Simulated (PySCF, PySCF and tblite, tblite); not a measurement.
**C6H12OSi: conformers and averaged spectra**

Which conformers does C6H12OSi (`[SiH3]O[C@@]12CCC[C@@H]1C2`) populate, and what do their averaged NMR parameters look like?

Computed with tblite 0.8.0 (tight binding) and PySCF 2.14.0 (DFT, with response routines of our own); each step states its level. Atoms count from 0 throughout.

## Step 1: The starting structure

20 atoms, charge 0, multiplicity 1; geometry from: MMFF94s geometry.

Bonds of the start (Å): C2–C3 1.50, C2–C6 1.49, C2–C7 1.52, C3–C4 1.54, C3–H11 1.09, C3–H12 1.11, C4–C5 1.53, C4–H13 1.08, C4–H14 1.10, C5–C6 1.51, C5–H15 1.11, C5–H16 1.09, C6–C7 1.50, C6–H17 1.07, C7–H18 1.09, C7–H19 1.08, O1–C2 1.42, Si0–H10 1.49, Si0–H8 1.49, Si0–H9 1.47, Si0–O1 1.68.

## Step 2: GFN2-xTB relaxation, conformer 1

The job: settings as JSON, then the geometry in Å.

```
{"job": {"xc": "GFN2-xTB", "basis": "xTB", "kind": "relax"}, "charge": 0, "multiplicity": 1}
Si     2.675300    -0.594400     0.630200
O      1.745400    -0.260400    -0.729400
C      0.346900    -0.024900    -0.629200
C     -0.578200    -1.186000    -0.394400
C     -1.879000    -0.564400     0.146300
C     -1.454700     0.760300     0.789200
C     -0.210500     1.185300     0.048700
C     -0.132900     1.162200    -1.447000
H      2.191500    -1.842300     1.278800
H      4.084000    -0.765000     0.245500
H      2.555600     0.526900     1.598600
H     -0.756900    -1.775200    -1.296200
H     -0.172300    -1.863900     0.384600
H     -2.408400    -1.219400     0.829400
H     -2.552800    -0.346700    -0.701300
H     -1.209900     0.598600     1.860100
H     -2.238700     1.518200     0.732400
H      0.426300     1.857300     0.594500
H     -1.052700     1.066100    -2.019700
H      0.616800     1.778200    -1.924200
```

Started as:

```bash
$ OMP_NUM_THREADS=1 python ens_run.py task.json out
```

One launch serves the whole session.

Standard output:

```text
step      E/eV     max force
  0    -674.97512    1.623
  1    -675.06520    0.860
  2    -675.10024    0.488
  3    -675.12208    0.445
  4    -675.13719    0.344
  5    -675.14829    0.327
  6    -675.16211    0.313
  7    -675.17342    0.350
  8    -675.18088    0.252
  9    -675.18608    0.146
 10    -675.19053    0.176
 11    -675.19472    0.186
 12    -675.19803    0.187
 13    -675.20014    0.121
 14    -675.20156    0.082
 15    -675.20271    0.088
 16    -675.20362    0.080
 17    -675.20434    0.061
 18    -675.20495    0.065
 19    -675.20553    0.067
 20    -675.20613    0.055
 21    -675.20684    0.068
 22    -675.20769    0.083
 23    -675.20872    0.100
 24    -675.20980    0.081
 25    -675.21081    0.067
 26    -675.21175    0.071
 27    -675.21272    0.091
 28    -675.21377    0.110
 29    -675.21483    0.086
 30    -675.21572    0.061
 31    -675.21640    0.054
 32    -675.21692    0.057
 33    -675.21739    0.058
 34    -675.21780    0.039
 35    -675.21780    0.039
 36    -675.21799    0.028
 37    -675.21834    0.030
 38    -675.21846    0.029
 39    -675.21878    0.033
 40    -675.21896    0.040
 41    -675.21916    0.043
 42    -675.21934    0.035
 43    -675.21955    0.035
 44    -675.21972    0.030
 45    -675.21987    0.036
 46    -675.22001    0.033
 47    -675.22017    0.029
 48    -675.22032    0.035
 49    -675.22043    0.028
 50    -675.22052    0.022
 51    -675.22060    0.022
 52    -675.22068    0.021
 53    -675.22075    0.016
 54    -675.22080    0.016
 55    -675.22085    0.014
 56    -675.22090    0.016
 57    -675.22094    0.014
 58    -675.22097    0.013
 59    -675.22101    0.013
 60    -675.22104    0.012
 61    -675.22107    0.011
 62    -675.22110    0.012
 63    -675.22113    0.013
 64    -675.22116    0.013
 65    -675.22119    0.014
 66    -675.22122    0.014
 67    -675.22126    0.015
 68    -675.22130    0.019
 69    -675.22137    0.021
 70    -675.22143    0.023
 71    -675.22148    0.015
 72    -675.22150    0.010
 73    -675.22152    0.008
 74    -675.22154    0.015
 75    -675.22155    0.015
 76    -675.22156    0.009
 77    -675.22157    0.006
 78    -675.22158    0.007
 79    -675.22159    0.006
 80    -675.22159    0.005
 81    -675.22160    0.005
 82    -675.22160    0.004
 83    -675.22160    0.004
```

The energy fell by 0.246 eV, and the atoms moved 0.15 Å (root mean square).

GFN2-xTB relaxation, conformer 2:

The job: settings as JSON, then the geometry in Å.

```
{"job": {"xc": "GFN2-xTB", "basis": "xTB", "kind": "relax"}, "charge": 0, "multiplicity": 1}
Si    -2.976800    -0.047400    -0.193600
O     -1.513400     0.382700    -0.848200
C     -0.309000     0.183600    -0.051300
C      0.244200    -1.206000    -0.008700
C      1.755400    -1.032500     0.190600
C      2.068200     0.300300    -0.506800
C      0.815600     1.112600    -0.386900
C      0.087700     1.274800     0.924100
H     -4.051700     0.201400    -1.187900
H     -2.982300    -1.486800     0.171100
H     -3.254600     0.758800     1.024900
H     -0.189600    -1.801200     0.820000
H      0.041900    -1.733300    -0.933900
H      2.338500    -1.865100    -0.229100
H      1.987400    -0.949100     1.254400
H      2.297600     0.134400    -1.550600
H      2.929400     0.805100    -0.037700
H      0.691400     1.853400    -1.152100
H      0.575800     0.989800     1.846700
H     -0.560900     2.135200     1.030400
```

Standard output:

```text
step      E/eV     max force
  0    -674.86717    2.413
  1    -675.00251    1.048
  2    -675.05358    0.524
  3    -675.08958    0.563
  4    -675.11197    0.347
  5    -675.13022    0.390
  6    -675.14930    0.383
  7    -675.16377    0.397
  8    -675.17334    0.264
  9    -675.18048    0.187
 10    -675.18664    0.217
 11    -675.19211    0.200
 12    -675.19613    0.152
 13    -675.19858    0.116
 14    -675.20027    0.100
 15    -675.20152    0.074
 16    -675.20231    0.067
 17    -675.20284    0.049
 18    -675.20325    0.053
 19    -675.20356    0.043
 20    -675.20381    0.052
 21    -675.20403    0.047
 22    -675.20428    0.053
 23    -675.20455    0.059
 24    -675.20483    0.044
 25    -675.20509    0.041
 26    -675.20536    0.037
 27    -675.20536    0.037
 28    -675.20550    0.030
 29    -675.20580    0.027
 30    -675.20589    0.030
 31    -675.20605    0.029
 32    -675.20614    0.032
 33    -675.20624    0.023
 34    -675.20631    0.021
 35    -675.20641    0.026
 36    -675.20654    0.034
 37    -675.20671    0.036
 38    -675.20688    0.030
 39    -675.20706    0.027
 40    -675.20724    0.030
 41    -675.20745    0.040
 42    -675.20767    0.037
 43    -675.20786    0.033
 44    -675.20802    0.024
 45    -675.20815    0.032
 46    -675.20826    0.028
 47    -675.20835    0.022
 48    -675.20842    0.019
 49    -675.20848    0.017
 50    -675.20853    0.018
 51    -675.20857    0.016
 52    -675.20861    0.016
 53    -675.20865    0.020
 54    -675.20870    0.023
 55    -675.20874    0.014
 56    -675.20876    0.007
 57    -675.20877    0.010
 58    -675.20878    0.010
 59    -675.20879    0.009
 60    -675.20880    0.009
 61    -675.20882    0.010
 62    -675.20884    0.011
 63    -675.20885    0.013
 64    -675.20887    0.009
 65    -675.20888    0.006
 66    -675.20888    0.005
 67    -675.20889    0.006
 68    -675.20889    0.006
 69    -675.20890    0.005
 70    -675.20890    0.004
 71    -675.20890    0.005
 72    -675.20891    0.004
 73    -675.20891    0.004
 74    -675.20891    0.004
```

Gain 0.342 eV; displacement 0.11 Å root mean square.

## Step 3: GFN2-xTB relaxation, conformer 3

The job: settings as JSON, then the geometry in Å.

```
{"job": {"xc": "GFN2-xTB", "basis": "xTB", "kind": "relax"}, "charge": 0, "multiplicity": 1}
Si     2.461500     1.121500     0.012200
O      1.833600    -0.418600     0.015500
C      0.433500    -0.674900     0.049600
C     -0.343600    -0.381800     1.302300
C     -1.441700     0.580100     0.860100
C     -1.747600     0.197000    -0.606200
C     -0.438900    -0.334600    -1.132200
C     -0.033400    -1.760600    -0.878100
H      3.940900     1.071900     0.038300
H      2.000900     1.834600    -1.206900
H      1.966200     1.863900     1.204000
H     -0.789400    -1.315400     1.704200
H      0.263700     0.052700     2.113600
H     -1.046900     1.606300     0.877800
H     -2.331800     0.552700     1.491900
H     -2.088200     1.066900    -1.162400
H     -2.518800    -0.569900    -0.644700
H     -0.036300     0.187400    -1.976600
H     -0.786500    -2.463000    -0.522400
H      0.697500    -2.205700    -1.543000
```

Standard output:

```text
step      E/eV     max force
  0    -674.95462    1.626
  1    -675.02093    0.635
  2    -675.04432    0.508
  3    -675.06416    0.396
  4    -675.07510    0.331
  5    -675.08762    0.365
  6    -675.10138    0.356
  7    -675.11378    0.340
  8    -675.12020    0.213
  9    -675.12380    0.131
 10    -675.12651    0.150
 11    -675.12945    0.148
 12    -675.13193    0.146
 13    -675.13364    0.103
 14    -675.13481    0.077
 15    -675.13568    0.071
 16    -675.13627    0.055
 17    -675.13671    0.043
 18    -675.13715    0.056
 19    -675.13766    0.070
 20    -675.13823    0.060
 21    -675.13880    0.057
 22    -675.13938    0.053
 23    -675.14000    0.057
 24    -675.14066    0.058
 25    -675.14135    0.073
 26    -675.14209    0.076
 27    -675.14291    0.066
 28    -675.14382    0.078
 29    -675.14471    0.067
 30    -675.14546    0.059
 31    -675.14605    0.052
 32    -675.14653    0.052
 33    -675.14700    0.062
 34    -675.14750    0.052
 35    -675.14803    0.064
 36    -675.14851    0.060
 37    -675.14892    0.048
 38    -675.14923    0.049
 39    -675.14944    0.031
 40    -675.14944    0.031
 41    -675.14952    0.026
 42    -675.14970    0.021
 43    -675.14977    0.026
 44    -675.14994    0.027
 45    -675.15005    0.027
 46    -675.15015    0.029
 47    -675.15023    0.028
 48    -675.15033    0.028
 49    -675.15044    0.032
 50    -675.15056    0.025
 51    -675.15068    0.026
 52    -675.15077    0.022
 53    -675.15084    0.022
 54    -675.15088    0.014
 55    -675.15092    0.015
 56    -675.15096    0.014
 57    -675.15099    0.016
 58    -675.15102    0.017
 59    -675.15105    0.013
 60    -675.15107    0.009
 61    -675.15109    0.009
 62    -675.15111    0.010
 63    -675.15113    0.010
 64    -675.15116    0.011
 65    -675.15119    0.015
 66    -675.15123    0.019
 67    -675.15127    0.016
 68    -675.15131    0.018
 69    -675.15135    0.018
 70    -675.15140    0.020
 71    -675.15146    0.021
 72    -675.15151    0.020
 73    -675.15156    0.017
 74    -675.15160    0.013
 75    -675.15163    0.012
 76    -675.15165    0.013
 77    -675.15167    0.016
 78    -675.15170    0.013
 79    -675.15172    0.013
 80    -675.15174    0.012
 81    -675.15175    0.009
 82    -675.15176    0.008
 83    -675.15176    0.005
 84    -675.15177    0.004
 85    -675.15177    0.004
 86    -675.15177    0.005
 87    -675.15178    0.003
```

Gain 0.197 eV; displacement 0.15 Å root mean square.

**GFN2-xTB relaxation, conformer 4**

The job: settings as JSON, then the geometry in Å.

```
{"job": {"xc": "GFN2-xTB", "basis": "xTB", "kind": "relax"}, "charge": 0, "multiplicity": 1}
Si     2.740000     0.467400    -0.931500
O      1.099800     0.173600    -1.143200
C      0.312000    -0.154600     0.019800
C     -0.216200     1.014100     0.828200
C     -1.726900     1.005300     0.586600
C     -2.092100    -0.467300     0.379100
C     -0.869000    -1.047600    -0.275400
C      0.294300    -1.563500     0.533400
H      2.921200     1.589800     0.025300
H      3.401100    -0.741400    -0.391500
H      3.335700     0.832200    -2.236700
H     -0.010100     0.835100     1.901100
H      0.220200     1.967800     0.560500
H     -1.930300     1.557800    -0.348900
H     -2.295400     1.485300     1.390100
H     -2.981300    -0.573600    -0.231000
H     -2.278200    -0.949600     1.347900
H     -1.025600    -1.396900    -1.285800
H      0.154300    -1.728000     1.598200
H      0.941400    -2.295200     0.061800
```

Standard output:

```text
step      E/eV     max force
  0    -674.79890    2.067
  1    -674.91636    1.140
  2    -674.97235    0.551
  3    -674.99949    0.537
  4    -675.02373    0.326
  5    -675.04043    0.412
  6    -675.06226    0.380
  7    -675.07708    0.344
  8    -675.08728    0.251
  9    -675.09404    0.190
 10    -675.09916    0.206
 11    -675.10348    0.170
 12    -675.10683    0.139
 13    -675.10919    0.103
 14    -675.11103    0.098
 15    -675.11241    0.083
 16    -675.11334    0.075
 17    -675.11404    0.068
 18    -675.11466    0.079
 19    -675.11522    0.063
 20    -675.11576    0.082
 21    -675.11632    0.072
 22    -675.11695    0.077
 23    -675.11766    0.079
 24    -675.11839    0.061
 25    -675.11911    0.077
 26    -675.11987    0.072
 27    -675.12071    0.103
 28    -675.12157    0.097
 29    -675.12228    0.053
 30    -675.12275    0.053
 31    -675.12307    0.048
 32    -675.12336    0.054
 33    -675.12362    0.038
 34    -675.12362    0.038
 35    -675.12374    0.026
 36    -675.12395    0.027
 37    -675.12403    0.033
 38    -675.12431    0.038
 39    -675.12449    0.030
 40    -675.12469    0.028
 41    -675.12488    0.040
 42    -675.12511    0.041
 43    -675.12530    0.028
 44    -675.12544    0.023
 45    -675.12555    0.027
 46    -675.12567    0.028
 47    -675.12578    0.023
 48    -675.12586    0.019
 49    -675.12593    0.020
 50    -675.12599    0.023
 51    -675.12607    0.020
 52    -675.12615    0.021
 53    -675.12622    0.019
 54    -675.12628    0.025
 55    -675.12635    0.026
 56    -675.12643    0.020
 57    -675.12650    0.022
 58    -675.12657    0.021
 59    -675.12664    0.026
 60    -675.12672    0.025
 61    -675.12680    0.018
 62    -675.12687    0.020
 63    -675.12694    0.016
 64    -675.12700    0.018
 65    -675.12706    0.018
 66    -675.12711    0.022
 67    -675.12718    0.021
 68    -675.12727    0.030
 69    -675.12735    0.027
 70    -675.12740    0.017
 71    -675.12744    0.016
 72    -675.12747    0.012
 73    -675.12750    0.017
 74    -675.12752    0.016
 75    -675.12755    0.010
 76    -675.12756    0.008
 77    -675.12757    0.007
 78    -675.12758    0.007
 79    -675.12759    0.006
 80    -675.12760    0.005
 81    -675.12760    0.007
 82    -675.12761    0.005
 83    -675.12761    0.005
 84    -675.12762    0.006
 85    -675.12762    0.005
 86    -675.12763    0.006
 87    -675.12763    0.006
 88    -675.12764    0.005
 89    -675.12764    0.007
 90    -675.12765    0.008
 91    -675.12766    0.008
 92    -675.12767    0.008
 93    -675.12768    0.007
 94    -675.12769    0.009
 95    -675.12770    0.008
 96    -675.12771    0.007
 97    -675.12772    0.006
 98    -675.12772    0.006
 99    -675.12773    0.007
100    -675.12773    0.006
101    -675.12774    0.005
102    -675.12774    0.005
103    -675.12775    0.004
104    -675.12775    0.005
105    -675.12775    0.003
```

Gain 0.329 eV; displacement 0.15 Å root mean square.

## Step 4: Shieldings, conformer 1: WP04/pcSseg-1 in chloroform

The job: settings as JSON, then the geometry in Å.

```
{"job": {"xc": "WP04", "basis": "pcSseg-1", "solvent": "chloroform", "kind": "nmr", "pop": true}, "charge": 0, "multiplicity": 1}
Si     2.741749    -0.626328     0.641037
O      1.712299    -0.300113    -0.565765
C      0.365154    -0.018506    -0.557365
C     -0.585895    -1.182155    -0.347249
C     -1.911130    -0.535604     0.073212
C     -1.534660     0.790207     0.753516
C     -0.219935     1.187597     0.120864
C     -0.130448     1.129903    -1.383253
H      2.398818    -1.872975     1.333875
H      3.972031    -0.722378    -0.126409
H      2.761348     0.444707     1.642112
H     -0.690190    -1.797621    -1.241365
H     -0.181250    -1.806864     0.451962
H     -2.482713    -1.182883     0.736695
H     -2.524461    -0.340972    -0.806522
H     -1.386655     0.643782     1.825371
H     -2.310664     1.545385     0.618415
H      0.406646     1.893812     0.645181
H     -1.028834     1.015461    -1.968817
H      0.623642     1.746225    -1.848530
```

Standard output:

```text
coarse grid: 16672 points
cycle   1  E = -611.0530808099  dE =  1.030e+00  |g| = 1.059e+00  |ddm| = 4.114e+00
cycle   2  E = -610.6816475991  dE =  3.714e-01  |g| = 1.706e+00  |ddm| = 2.481e+00
cycle   3  E = -611.2601304532  dE = -5.785e-01  |g| = 2.293e-01  |ddm| = 1.938e+00
cycle   4  E = -611.2687914112  dE = -8.661e-03  |g| = 9.525e-02  |ddm| = 2.462e-01
cycle   5  E = -611.2709007903  dE = -2.109e-03  |g| = 1.314e-02  |ddm| = 9.172e-02
cycle   6  E = -611.2709318584  dE = -3.107e-05  |g| = 5.156e-03  |ddm| = 1.713e-02
cycle   7  E = -611.2709378532  dE = -5.995e-06  |g| = 1.069e-03  |ddm| = 4.764e-03
final grid: 154848 points
cycle   8  E = -611.3568533805  dE = -8.931e-05  |g| = 1.117e-02  |ddm| = 5.039e-02
cycle   9  E = -611.3568186441  dE =  3.474e-05  |g| = 1.727e-02  |ddm| = 2.221e-02
cycle  10  E = -611.3568805560  dE = -6.191e-05  |g| = 1.716e-03  |ddm| = 1.413e-02
cycle  11  E = -611.3568811055  dE = -5.495e-07  |g| = 3.953e-04  |ddm| = 1.660e-03
cycle  12  E = -611.3568811354  dE = -2.994e-08  |g| = 9.297e-05  |ddm| = 4.390e-04
cycle  13  E = -611.3568811369  dE = -1.498e-09  |g| = 3.518e-05  |ddm| = 1.137e-04
cycle  14  E = -611.3568811372  dE = -2.833e-10  |g| = 6.013e-06  |ddm| = 3.327e-05
converged SCF energy = -611.3568811372

GIAO shielding tensors (ppm)
atom      isotropic    diamagn.    paramagn.     s11        s22        s33       span
  0 Si     390.694     882.594    -491.900    354.747    365.896    451.440     96.693
  1 O      297.104     399.257    -102.153    264.491    292.104    334.717     70.226
  2 C      104.007     248.815    -144.808     57.200     79.967    174.855    117.655
  3 C      138.766     249.723    -110.956    111.898    146.203    158.198     46.300
  4 C      148.383     252.135    -103.753    122.551    156.974    165.622     43.071
  5 C      142.583     249.335    -106.752    119.003    149.802    158.943     39.940
  6 C      148.415     256.779    -108.364    113.031    142.597    189.617     76.586
  7 C      157.222     257.834    -100.612    135.168    153.239    183.257     48.089
  8 H       27.766      31.176      -3.410     24.175     26.511     32.611      8.435
  9 H       28.210      30.002      -1.791     24.254     26.165     34.213      9.959
 10 H       27.977      31.684      -3.707     24.331     26.884     32.716      8.385
 11 H       30.013      30.788      -0.774     26.414     27.700     35.927      9.513
 12 H       29.838      33.593      -3.755     25.328     29.145     35.043      9.715
 13 H       30.398      29.856       0.542     26.096     27.559     37.538     11.442
 14 H       30.784      31.529      -0.745     27.335     27.564     37.454     10.120
 15 H       30.036      32.182      -2.146     25.938     27.608     36.563     10.625
 16 H       30.397      29.408       0.990     26.078     27.598     37.516     11.439
 17 H       30.504      34.557      -4.053     25.477     28.051     37.985     12.509
 18 H       31.429      33.719      -2.290     25.174     31.003     38.109     12.935
 19 H       31.135      32.559      -1.424     26.115     28.238     39.052     12.937
```

Wall time 39 s (1 thread of Arm Neoverse V2, shared host); peak memory 1.1 GiB.

This run: HOMO -8.28 eV, LUMO -0.92 eV; dipole 1.52 D.

## Step 5: Single-point energy, conformer 1: B3LYP/def2-SVP in chloroform

The job, as its differences from that of step 4:

```diff
@@ -1,2 +1,2 @@
-{"job": {"xc": "WP04", "basis": "pcSseg-1", "solvent": "chloroform", "kind": "nmr", "pop": true}, "charge": 0, "multiplicity": 1}
+{"job": {"xc": "B3LYP", "basis": "def2-SVP", "solvent": "chloroform", "kind": "sp"}, "charge": 0, "multiplicity": 1}
 Si     2.741749    -0.626328     0.641037
```

Standard output:

```text
coarse grid: 16672 points
cycle   1  E = -600.0566401521  dE =  1.111e+00  |g| = 7.265e-01  |ddm| = 4.702e+00
cycle   2  E = -599.9208397025  dE =  1.358e-01  |g| = 1.111e+00  |ddm| = 2.230e+00
cycle   3  E = -600.1643687070  dE = -2.435e-01  |g| = 1.203e-01  |ddm| = 1.526e+00
cycle   4  E = -600.1669774491  dE = -2.609e-03  |g| = 4.920e-02  |ddm| = 1.734e-01
cycle   5  E = -600.1675568793  dE = -5.794e-04  |g| = 5.959e-03  |ddm| = 6.389e-02
cycle   6  E = -600.1675637052  dE = -6.826e-06  |g| = 2.456e-03  |ddm| = 1.188e-02
final grid: 154848 points
cycle   7  E = -600.2705181666  dE = -5.242e-05  |g| = 7.554e-03  |ddm| = 5.084e-02
cycle   8  E = -600.2705049078  dE =  1.326e-05  |g| = 1.079e-02  |ddm| = 2.142e-02
cycle   9  E = -600.2705324898  dE = -2.758e-05  |g| = 8.924e-04  |ddm| = 1.296e-02
cycle  10  E = -600.2705326419  dE = -1.521e-07  |g| = 2.561e-04  |ddm| = 1.311e-03
cycle  11  E = -600.2705326540  dE = -1.211e-08  |g| = 5.189e-05  |ddm| = 3.320e-04
cycle  12  E = -600.2705326546  dE = -5.975e-10  |g| = 1.747e-05  |ddm| = 8.428e-05
converged SCF energy = -600.2705326546
```

Wall time 15 s (1 thread of Arm Neoverse V2, shared host); peak memory 0.8 GiB.

In short: HOMO -6.81 eV, LUMO 0.71 eV; dipole 1.38 D.

(Part 1 of 3 ends here.)
